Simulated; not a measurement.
Geometry optimisation, DFT PBE-D3(BJ), scalar-relativistic, plane waves, PAW.

Input:

```yaml
crystal:
  lattice:
    - [5.892604, 0.0, 0.0]
    - [0.0, 5.329, 0.0]
    - [0.0, 0.0, 16.750028]
  atoms:
    - { symbol: Si, position: [0.0, 0.0, 0.0597014] }
    - { symbol: Si, position: [0.5, 0.25, 0.0597014] }
    - { symbol: O, position: [0.0, 0.0, 0.1673863] }
    - { symbol: O, position: [0.1939, 0.25, 0.0597014] }
    - { symbol: O, position: [0.5, 0.0, 0.1279148] }
    - { symbol: O, position: [0.8061, 0.25, 0.0597014] }
    - { symbol: Si, position: [0.5, 0.0, 0.2355997] }
    - { symbol: Si, position: [0.0, 0.25, 0.2355997] }
    - { symbol: O, position: [0.5, 0.0, 0.3432847] }
    - { symbol: O, position: [0.6939, 0.25, 0.2355997] }
    - { symbol: O, position: [1.0, 0.0, 0.3038131] }
    - { symbol: O, position: [0.3061, 0.25, 0.2355997] }
    - { symbol: Si, position: [0.0, 0.5, 0.0597014] }
    - { symbol: Si, position: [0.5, 0.75, 0.0597014] }
    - { symbol: O, position: [0.0, 0.5, 0.1673863] }
    - { symbol: O, position: [0.1939, 0.75, 0.0597014] }
    - { symbol: O, position: [0.5, 0.5, 0.1279148] }
    - { symbol: O, position: [0.8061, 0.75, 0.0597014] }
    - { symbol: Si, position: [0.5, 0.5, 0.2355997] }
    - { symbol: Si, position: [0.0, 0.75, 0.2355997] }
    - { symbol: O, position: [0.5, 0.5, 0.3432847] }
    - { symbol: O, position: [0.6939, 0.75, 0.2355997] }
    - { symbol: O, position: [1.0, 0.5, 0.3038131] }
    - { symbol: O, position: [0.3061, 0.75, 0.2355997] }
    - { symbol: O, position: [0.5005565, 0.2669421, 0.3749264], spin: 1.0 }
    - { symbol: H, position: [0.4688539, 0.222893, 0.4304487] }
magnetization:
  spin_polarized: true
basis:
  ecutwfc: 420.0
kpoints:
  mp_grid: { grid: [2, 2, 1] }
hamiltonian:
  xc: pbe
  dispersion: d3bj
  pseudopotentials: { kind: paw, paw: { folder: soft_1 } }
scf:
  occupations: { method: fermi_dirac, width: 0.02 }
  lower_state_search: "off"
relax:
  f_tol: 0.08
  max_steps: 25
  adjacent_minimum: "off"
  constraints: [{ sites: [0, 1, 3, 5, 12, 13, 15, 17] }]
```

Command:

```bash
$ dft run input.yaml --threads 2 --pin off --max-ram 5120MiB --backend cpu --events-out ev --progress --plain --runs-dir out
```

Task: Where does it end, and by what steps?

Result: It converged. The force dipped under the threshold on the way, but the program's further checks kept it going. Limits of this set-up: coarse k mesh, thin slab, slab without dipole correction. After 12 steps the energy has fallen by 2.502 eV; O25 moved furthest, 0.60 Å.

| step | energy less start (eV) | largest force component (eV/Å) | accepted |
| --- | --- | --- | --- |
| 0 | 0.0000 | 5.121 | yes |
| 1 | -0.9862 | 3.949 | yes |
| 2 | -1.8065 | 2.691 | yes |
| 3 | -2.2961 | 1.540 | yes |
| 4 | -2.3954 | 0.572 | yes |
| 5 | -2.4241 | 0.250 | yes |
| 6 | -2.4557 | 0.718 | yes |
| 7 | -2.4733 | 0.747 | yes |
| 8 | -2.4159 | 1.328 | no |
| 9 | -2.4930 | 0.114 | yes |
| 10 | -2.4998 | 0.074 | yes |
| 11 | -2.5018 | 0.118 | yes |
| 12 | -2.5022 | 0.033 | yes |

```xyz
26
Lattice="5.8926 0.0000 0.0000 0.0000 5.3290 0.0000 0.0000 0.0000 16.7500" Properties=species:S:1:pos:R:3
Si 0.000 0.000 1.000
Si 2.946 1.332 1.000
O 0.008 -0.007 2.736
O 1.143 1.332 1.000
O 2.943 -0.007 2.092
O 4.750 1.332 1.000
Si 2.951 0.007 4.061
Si 0.015 1.332 4.065
O 2.874 0.082 5.872
O 4.073 1.332 3.923
O 5.880 0.010 5.094
O 1.817 1.332 3.902
Si 0.000 2.664 1.000
Si 2.946 3.997 1.000
O 0.007 2.672 2.736
O 1.143 3.997 1.000
O 2.942 2.672 2.097
O 4.750 3.997 1.000
Si 2.951 2.657 4.046
Si -0.016 3.997 4.098
O 2.871 2.581 5.867
O 4.069 3.997 3.960
O 5.879 2.655 5.093
O 1.836 3.997 4.045
O 3.541 1.343 6.301
H 3.225 1.337 7.235
```

Whether the end is a true minimum wasn't checked by a vibrational analysis.

The run took 2.9 min on 2 threads of Arm Neoverse V2, with other jobs on the host, peak memory 1 GiB.
